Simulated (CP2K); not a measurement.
# C4H2F4 (SMILES FC1=C(F)C(F)C1F), step by step

Aim: energy and gradient (PM3), then energy and forces, then energy and forces, then energy and gradient, then energy and forces, then energy and gradient of C4H2F4. 

Program for the calculation: CP2K 2026.2.

2 further runs of the same task are left out: 1 that didn't finish, 1 set aside as unsound or not needed.

## (1) The molecule

The species is C4H2F4 (10 atoms), meant as a singlet with charge 0. SMILES: `FC1=C(F)C(F)C1F`. 

Bond lengths: F1–C2 1.502 Å, C2–C3 1.397 Å, C3–F4 1.240 Å, C3–C5 1.527 Å, C5–F6 1.386 Å, C2–C7 1.385 Å, C5–C7 1.573 Å, C7–F8 1.373 Å, C5–H9 1.048 Å, C7–H10 1.107 Å. Some angles: F1–C2–C3 123.7°, F1–C2–C7 134.8°, C3–C2–C7 101.4°, C2–C3–F4 138.9°, C2–C3–C5 86.0°, F4–C3–C5 135.1°, C3–C5–F6 117.7°, C3–C5–C7 88.0°, F6–C5–C7 114.2°, C2–C7–C5 84.6°.

## (2) Energy and forces at PM3 (run 1)

Input file molecule.pdb:

```
HETATM    1 F    MOL A   1       0.328  -2.411   0.706  1.00  0.00           F
HETATM    2 C    MOL A   1       0.141  -0.980   0.289  1.00  0.00           C
HETATM    3 C    MOL A   1      -1.083  -0.445  -0.120  1.00  0.00           C
HETATM    4 F    MOL A   1      -2.256  -0.812  -0.282  1.00  0.00           F
HETATM    5 C    MOL A   1      -0.320   0.861  -0.328  1.00  0.00           C
HETATM    6 F    MOL A   1      -0.686   1.952   0.444  1.00  0.00           F
HETATM    7 C    MOL A   1       0.974   0.121   0.174  1.00  0.00           C
HETATM    8 F    MOL A   1       2.009   0.096  -0.728  1.00  0.00           F
HETATM    9 H    MOL A   1      -0.242   1.184  -1.322  1.00  0.00           H
HETATM   10 H    MOL A   1       1.311   0.504   1.157  1.00  0.00           H
END
```

Input file calc.inp:

```
&FORCE_EVAL
   METHOD Quickstep
   &DFT
      &QS
         METHOD PM3
         EPS_DEFAULT 1.0E-10
         &SE
            &COULOMB
               CUTOFF [angstrom] 50
               RC_RANGE [angstrom] 0
            &END COULOMB
            &EXCHANGE
               CUTOFF [angstrom] 50
               RC_RANGE [angstrom] 0
            &END EXCHANGE
         &END SE
      &END QS
      &POISSON
         PERIODIC NONE
         POISSON_SOLVER ANALYTIC
      &END POISSON
      &SCF
         SCF_GUESS ATOMIC
         EPS_SCF 1.0E-06
         MAX_SCF 100
         ADDED_MOS 2
         &DIAGONALIZATION
            ALGORITHM STANDARD
         &END DIAGONALIZATION
         &MIXING
            METHOD DIRECT_P_MIXING
            ALPHA 0.4
         &END MIXING
      &END SCF
      &PRINT
         &MOMENTS
            PERIODIC F
            REFERENCE COM
            MAX_MOMENT 1
         &END MOMENTS
         &MO ON
            ENERGIES T
            OCCUPATION_NUMBERS T
            NDIGITS 6
            &EACH
               QS_SCF 0
            &END EACH
            ADD_LAST NUMERIC
         &END MO
         &HIRSHFELD OFF
         &END HIRSHFELD
      &END PRINT
   &END DFT
   &SUBSYS
      &CELL
         ABC 14.3 14.4 12.5
         PERIODIC NONE
      &END CELL
      &TOPOLOGY
         COORD_FILE_NAME molecule.pdb
         COORD_FILE_FORMAT PDB
         CONN_FILE_FORMAT OFF
         &CENTER_COORDINATES
         &END CENTER_COORDINATES
      &END TOPOLOGY
   &END SUBSYS
   &PRINT
      &FORCES ON
      &END FORCES
   &END PRINT
&END FORCE_EVAL

&GLOBAL
   PROJECT_NAME calc
   RUN_TYPE ENERGY_FORCE
   PRINT_LEVEL MEDIUM
&END GLOBAL
```

Launch:

```sh
$ OMP_NUM_THREADS=1 cp2k.psmp -i calc.inp > calc.out 2>&1
```

Standard output:

```text
CP2K| version string:                                       CP2K version 2026.2
[...]
 GLOBAL| Method name                                                        CP2K
[...]
 GLOBAL| Run type                                                   ENERGY_FORCE
[...]
                             - Atoms:                                         10
[...]
                             - Spherical basis functions:                     34
[...]
 Number of electrons:                                                         46
[...]
     1 P_Mix/Diag. 0.40E+00    0.0     0.67949929       -75.1143186850 -7.51E+01
[...]
    18 DIIS/Diag.  0.68E-07    0.0     0.00000011       -83.1430856726 -1.63E-12
  *** SCF run converged in    18 steps ***
  Core-core repulsion energy [eV]:                           4731.61256933218283
  Core Hamiltonian energy [eV]:                             -3824.59363393363947
  Two-electron integral energy [eV]:                        -6338.91470930835203
  Electronic energy [eV]:                                   -6994.05098858781548
  Total energy [eV]:                                        -2262.43841925563265
  Atomic reference energy [eV]:                              2258.57225496222145
  Heat of formation [kcal/mol]:                               -89.15587367798399
[...]
 SE_DIPOLE| Moment [Debye]          0.31415225      -1.12720016       0.34153505
 SE_DIPOLE| Derivative [a.u.]       0.00000000       0.00000000       0.00000000
 ENERGY| Total FORCE_EVAL ( QS ) energy [hartree]            -83.143085672598872
 FORCES| Atomic forces [hartree/bohr]
 FORCES|   Atom     x               y               z               |f|
 FORCES|      1 -8.35832456E-03  1.34669738E-01 -3.87202722E-02   1.40374710E-01
 FORCES|      2 -1.00800689E-01 -2.48183526E-01  4.03322667E-02   2.70892106E-01
 FORCES|      3  1.54153058E-01  1.79337171E-02  3.03011097E-02   1.58123182E-01
 FORCES|      4 -1.04308499E-01 -3.13425466E-02 -1.15478624E-02   1.09526121E-01
 FORCES|      5 -2.64259067E-02  6.23398215E-02  2.84692578E-02   7.34512119E-02
 FORCES|      6  5.59798994E-03 -3.08532141E-02 -1.97693933E-02   3.70686825E-02
 FORCES|      7  8.30449341E-02  7.69372695E-02 -5.46272989E-03   1.13338634E-01
 FORCES|      8 -1.19148888E-02 -2.05478962E-04  1.42604413E-02   1.85840518E-02
 FORCES|      9 -1.51180505E-03  1.61596335E-02 -3.86167711E-02   4.18888329E-02
 FORCES|     10  1.05241312E-02  2.54458604E-03  7.53953475E-04   1.08536032E-02
 FORCES| Sum     7.14706072E-16  2.22044605E-16 -3.88578059E-16
 FORCES| Total atomic force                                       8.43268334E-16
[...]
```

Run time: 0.42 s. Hardware: 1 thread of Arm Neoverse N1, shared host; peak memory 0.14 GiB.

## (3) Energy and gradient at PM3 (run 2)

Edit molecule.pdb of step 2 so:

```diff
@@ -1,3 +1,3 @@
 HETATM    1 F    MOL A   1       0.328  -2.411   0.706  1.00  0.00           F
-HETATM    2 C    MOL A   1       0.141  -0.980   0.289  1.00  0.00           C
+HETATM    2 C    MOL A   1       0.095  -1.041   0.296  1.00  0.00           C
 HETATM    3 C    MOL A   1      -1.083  -0.445  -0.120  1.00  0.00           C
```

Input file job.inp:

```
&global
 project_name job
 run_type ENERGY_FORCE
 print_level MEDIUM
&end

&force_eval
 method QS
 &dft
  &qs
   method PM3
   eps_default 1.0E-10
   &se
    &coulomb
     cutoff [angstrom] 50
     rc_range [angstrom] 0
    &end
    &exchange
     cutoff [angstrom] 50
     rc_range [angstrom] 0
    &end
   &end
  &end
  &poisson
   periodic NONE
   poisson_solver ANALYTIC
  &end
  &scf
   scf_guess ATOMIC
   eps_scf 1.0E-06
   max_scf 100
   added_mos 2
   &diagonalization
    algorithm STANDARD
   &end
   &mixing
    method DIRECT_P_MIXING
    alpha 0.4
   &end
  &end
  &print
   &moments
    periodic F
    reference COM
    max_moment 1
   &end
   &mo ON
    energies T
    occupation_numbers T
    ndigits 6
    &each
     qs_scf 0
    &end
    add_last NUMERIC
   &end
   &hirshfeld OFF
   &end
  &end
 &end
 &subsys
  &cell
   abc 14.3 14.4 12.5
   periodic NONE
  &end
  &topology
   coord_file_name molecule.pdb
   coord_file_format PDB
   conn_file_format OFF
   &center_coordinates
   &end
  &end
 &end
 &print
  &forces ON
  &end
 &end
&end
```

Launch:

```sh
$ OMP_NUM_THREADS=1 cp2k.psmp job.inp > job.out
```

Standard output:

```text
CP2K| version string:                                       CP2K version 2026.2
[...]
 GLOBAL| Method name                                                        CP2K
[...]
 GLOBAL| Run type                                                   ENERGY_FORCE
[...]
                             - Atoms:                                         10
[...]
                             - Spherical basis functions:                     34
[...]
 Number of electrons:                                                         46
[...]
     1 P_Mix/Diag. 0.40E+00    0.0     0.69745317       -75.1241658254 -7.51E+01
[...]
    17 DIIS/Diag.  0.34E-06    0.0     0.00000038       -83.1723687986 -1.12E-11
  *** SCF run converged in    17 steps ***
  Core-core repulsion energy [eV]:                           4726.93526333996215
  Core Hamiltonian energy [eV]:                             -3823.93604244772132
  Two-electron integral energy [eV]:                        -6332.46894906159014
  Electronic energy [eV]:                                   -6990.17051697851548
  Total energy [eV]:                                        -2263.23525363855470
  Atomic reference energy [eV]:                              2258.57225496222145
  Heat of formation [kcal/mol]:                              -107.53131253534352
[...]
 SE_DIPOLE| Moment [Debye]          0.19195891      -0.97643866       0.29741696
 SE_DIPOLE| Derivative [a.u.]       0.00000000       0.00000000       0.00000000
 ENERGY| Total FORCE_EVAL ( QS ) energy [hartree]            -83.172368798629634
 FORCES| Atomic forces [hartree/bohr]
 FORCES|   Atom     x               y               z               |f|
 FORCES|      1 -1.42955301E-02  1.15113082E-01 -3.46610763E-02   1.21065165E-01
 FORCES|      2 -3.35903779E-02 -1.55583215E-01  2.83080606E-02   1.61665694E-01
 FORCES|      3  1.42332414E-01  1.26021074E-02  2.97887652E-02   1.45961295E-01
 FORCES|      4 -1.10482955E-01 -2.91765446E-02 -1.38208795E-02   1.15103305E-01
 FORCES|      5 -2.07611010E-02  5.07026993E-02  3.22501877E-02   6.35756371E-02
 FORCES|      6  5.58027192E-03 -3.11637428E-02 -1.96076729E-02   3.72394836E-02
 FORCES|      7  4.09872411E-02  2.39848802E-02 -1.27070756E-03   4.75062429E-02
 FORCES|      8 -1.74092658E-02 -2.95519709E-03  1.73822038E-02   2.47781503E-02
 FORCES|      9 -1.84745414E-03  1.58536931E-02 -3.85065931E-02   4.16834545E-02
 FORCES|     10  9.48675756E-03  6.22237400E-04  1.37711904E-04   9.50813930E-03
 FORCES| Sum    -2.25514052E-15  2.22044605E-15  5.55111512E-17
 FORCES| Total atomic force                                       3.16529950E-15
[...]
```

It took 0.42 s on 1 thread of Arm Neoverse N1, shared host; peak memory 0.14 GiB.

## (4) Energy and gradient at PM3 (run 3)

Edit molecule.pdb of step 3 so:

```diff
@@ -1,3 +1,3 @@
 HETATM    1 F    MOL A   1       0.328  -2.411   0.706  1.00  0.00           F
-HETATM    2 C    MOL A   1       0.095  -1.041   0.296  1.00  0.00           C
+HETATM    2 C    MOL A   1       0.049  -1.102   0.302  1.00  0.00           C
 HETATM    3 C    MOL A   1      -1.083  -0.445  -0.120  1.00  0.00           C
```

Input file qs.inp:

```
&global
  project qs
  run_type ENERGY_FORCE
  print_level MEDIUM
&end global

&force_eval
  method QUICKSTEP
  &dft
    &qs
      method PM3
      eps_default 1.0E-10
      &se
        &coulomb
          cutoff [angstrom] 50
          rc_range [angstrom] 0
        &end coulomb
        &exchange
          cutoff [angstrom] 50
          rc_range [angstrom] 0
        &end exchange
      &end se
    &end qs
    &poisson
      periodic NONE
      poisson_solver ANALYTIC
    &end poisson
    &scf
      scf_guess ATOMIC
      eps_scf 1.0E-06
      max_scf 100
      added_mos 2
      &diagonalization
        algorithm STANDARD
      &end diagonalization
      &mixing
        method DIRECT_P_MIXING
        alpha 0.4
      &end mixing
    &end scf
    &print
      &moments
        periodic F
        reference COM
        max_moment 1
      &end moments
      &mo ON
        energies T
        occupation_numbers T
        ndigits 6
        &each
          qs_scf 0
        &end each
        add_last NUMERIC
      &end mo
      &hirshfeld OFF
      &end hirshfeld
    &end print
  &end dft
  &subsys
    &cell
      abc 14.3 14.4 12.5
      periodic NONE
    &end cell
    &topology
      coord_file_name molecule.pdb
      coord_file_format PDB
      conn_file_format OFF
      &center_coordinates
      &end center_coordinates
    &end topology
  &end subsys
  &print
    &forces ON
    &end forces
  &end print
&end force_eval
```

Launch:

```sh
$ OMP_NUM_THREADS=1 cp2k.psmp -i qs.inp > qs.out 2>&1
```

Standard output:

```text
CP2K| version string:                                       CP2K version 2026.2
[...]
 GLOBAL| Method name                                                        CP2K
[...]
 GLOBAL| Run type                                                   ENERGY_FORCE
[...]
                             - Atoms:                                         10
[...]
                             - Spherical basis functions:                     34
[...]
 Number of electrons:                                                         46
[...]
     1 P_Mix/Diag. 0.40E+00    0.0     0.71000285       -75.1219690358 -7.51E+01
[...]
    17 DIIS/Diag.  0.30E-06    0.0     0.00000086       -83.1865387517 -3.16E-11
  *** SCF run converged in    17 steps ***
  Core-core repulsion energy [eV]:                           4722.53556508409383
  Core Hamiltonian energy [eV]:                             -3823.37862087671738
  Two-electron integral energy [eV]:                        -6325.55556375525975
  Electronic energy [eV]:                                   -6986.15640275434725
  Total energy [eV]:                                        -2263.62083767025388
  Atomic reference energy [eV]:                              2258.57225496222145
  Heat of formation [kcal/mol]:                              -116.42309224605438
[...]
 SE_DIPOLE| Moment [Debye]          0.08339660      -0.82786901       0.24994162
 SE_DIPOLE| Derivative [a.u.]       0.00000000       0.00000000       0.00000000
 ENERGY| Total FORCE_EVAL ( QS ) energy [hartree]            -83.186538751682605
 FORCES| Atomic forces [hartree/bohr]
 FORCES|   Atom     x               y               z               |f|
 FORCES|      1 -1.75966984E-02  8.44974340E-02 -2.72757469E-02   9.05175481E-02
 FORCES|      2  1.21871768E-02 -7.37393110E-02  1.57488733E-02   7.63808895E-02
 FORCES|      3  1.32244890E-01  6.47680159E-03  2.95468784E-02   1.35660156E-01
 FORCES|      4 -1.17012155E-01 -2.66436133E-02 -1.61816499E-02   1.21093238E-01
 FORCES|      5 -1.59053435E-02  3.86677147E-02  3.61494333E-02   5.52716350E-02
 FORCES|      6  5.56314407E-03 -3.14315538E-02 -1.94421338E-02   3.73749610E-02
 FORCES|      7  1.61124630E-02 -6.97183984E-03  4.36581669E-04   1.75615665E-02
 FORCES|      8 -2.18055000E-02 -5.06629762E-03  1.99304814E-02   2.99728425E-02
 FORCES|      9 -2.13411679E-03  1.55727027E-02 -3.84260625E-02   4.15165726E-02
 FORCES|     10  8.34614000E-03 -1.36203735E-03 -4.86654940E-04   8.47053905E-03
 FORCES| Sum     2.22738494E-15  3.88578059E-16 -1.11022302E-16
 FORCES| Total atomic force                                       2.26374966E-15
[...]
```

Run time: 0.42 s. Hardware: 1 thread of Arm Neoverse N1, shared host; peak memory 0.14 GiB.

## (5) Energy and forces at PM3 (run 4)

Edit molecule.pdb of step 4 so:

```diff
@@ -1,3 +1,3 @@
 HETATM    1 F    MOL A   1       0.328  -2.411   0.706  1.00  0.00           F
-HETATM    2 C    MOL A   1       0.049  -1.102   0.302  1.00  0.00           C
+HETATM    2 C    MOL A   1       0.002  -1.163   0.309  1.00  0.00           C
 HETATM    3 C    MOL A   1      -1.083  -0.445  -0.120  1.00  0.00           C
```

Input file run.inp:

```
&FORCE_EVAL
  METHOD QUICKSTEP
  &DFT
    &QS
      METHOD PM3
      EPS_DEFAULT 1.0E-10
      &SE
        &COULOMB
          CUTOFF [angstrom] 50
          RC_RANGE [angstrom] 0
        &END COULOMB
        &EXCHANGE
          CUTOFF [angstrom] 50
          RC_RANGE [angstrom] 0
        &END EXCHANGE
      &END SE
    &END QS
    ! no periodic images
    &POISSON
      PERIODIC NONE
      POISSON_SOLVER ANALYTIC
    &END POISSON
    ! SCF settings
    &SCF
      SCF_GUESS ATOMIC
      EPS_SCF 1.0E-06
      MAX_SCF 100
      ADDED_MOS 2
      &DIAGONALIZATION
        ALGORITHM STANDARD
      &END DIAGONALIZATION
      &MIXING
        METHOD DIRECT_P_MIXING
        ALPHA 0.4
      &END MIXING
    &END SCF
    ! extra output
    &PRINT
      &MOMENTS
        PERIODIC F
        REFERENCE COM
        MAX_MOMENT 1
      &END MOMENTS
      &MO ON
        ENERGIES T
        OCCUPATION_NUMBERS T
        NDIGITS 6
        &EACH
          QS_SCF 0
        &END EACH
        ADD_LAST NUMERIC
      &END MO
      &HIRSHFELD OFF
      &END HIRSHFELD
    &END PRINT
  &END DFT
  &SUBSYS
    &CELL
      ABC 14.3 14.4 12.5
      PERIODIC NONE
    &END CELL
    &TOPOLOGY
      COORD_FILE_NAME molecule.pdb
      COORD_FILE_FORMAT PDB
      CONN_FILE_FORMAT OFF
      &CENTER_COORDINATES
      &END CENTER_COORDINATES
    &END TOPOLOGY
  &END SUBSYS
  &PRINT
    &FORCES ON
    &END FORCES
  &END PRINT
&END FORCE_EVAL

&GLOBAL
  PROJECT_NAME run
  RUN_TYPE ENERGY_FORCE
  PRINT_LEVEL MEDIUM
&END GLOBAL
```

Launch:

```sh
$ OMP_NUM_THREADS=1 cp2k.psmp run.inp > run.out
```

Standard output:

```text
CP2K| version string:                                       CP2K version 2026.2
[...]
 GLOBAL| Method name                                                        CP2K
[...]
 GLOBAL| Run type                                                   ENERGY_FORCE
[...]
                             - Atoms:                                         10
[...]
                             - Spherical basis functions:                     34
[...]
 Number of electrons:                                                         46
[...]
     1 P_Mix/Diag. 0.40E+00    0.0     0.71633783       -75.1106507898 -7.51E+01
[...]
    17 DIIS/Diag.  0.22E-06    0.0     0.00000072       -83.1883255016 -2.81E-11
  *** SCF run converged in    17 steps ***
  Core-core repulsion energy [eV]:                           4718.24197954322517
  Core Hamiltonian energy [eV]:                             -3822.82671330206176
  Two-electron integral energy [eV]:                        -6318.16944769965357
  Electronic energy [eV]:                                   -6981.91143715188900
  Total energy [eV]:                                        -2263.66945760866292
  Atomic reference energy [eV]:                              2258.57225496222145
  Heat of formation [kcal/mol]:                              -117.54429475015388
[...]
 SE_DIPOLE| Moment [Debye]         -0.00243811      -0.65820931       0.19738304
 SE_DIPOLE| Derivative [a.u.]       0.00000000       0.00000000       0.00000000
 ENERGY| Total FORCE_EVAL ( QS ) energy [hartree]            -83.188325501620056
 FORCES| Atomic forces [hartree/bohr]
 FORCES|   Atom     x               y               z               |f|
 FORCES|      1 -1.66612041E-02  4.33350039E-02 -1.61121138E-02   4.91438552E-02
 FORCES|      2  3.91284572E-02  2.09279423E-03  1.05773051E-03   3.91986575E-02
 FORCES|      3  1.24299843E-01 -6.21842677E-04  3.00463601E-02   1.27881279E-01
 FORCES|      4 -1.23906398E-01 -2.38044284E-02 -1.86819693E-02   1.27547882E-01
 FORCES|      5 -1.16628574E-02  2.66285162E-02  3.99764824E-02   4.94289314E-02
 FORCES|      6  5.52592828E-03 -3.16598366E-02 -1.92710983E-02   3.74734088E-02
 FORCES|      7  4.00141530E-03 -2.11947450E-02  3.89523010E-04   2.15726741E-02
 FORCES|      8 -2.54841503E-02 -6.75436613E-03  2.20954541E-02   3.43987277E-02
 FORCES|      9 -2.39135887E-03  1.53030771E-02 -3.83644868E-02   4.13731388E-02
 FORCES|     10  7.15032501E-03 -3.32417273E-03 -1.13588186E-03   7.96664922E-03
 FORCES| Sum    -1.20736754E-15  1.22124533E-15  5.55111512E-17
 FORCES| Total atomic force                                       1.71821361E-15
[...]
```

Wall time 0.42 s (1 thread of Arm Neoverse N1, shared host); peak memory 0.14 GiB.

[end of part 1 of 2]
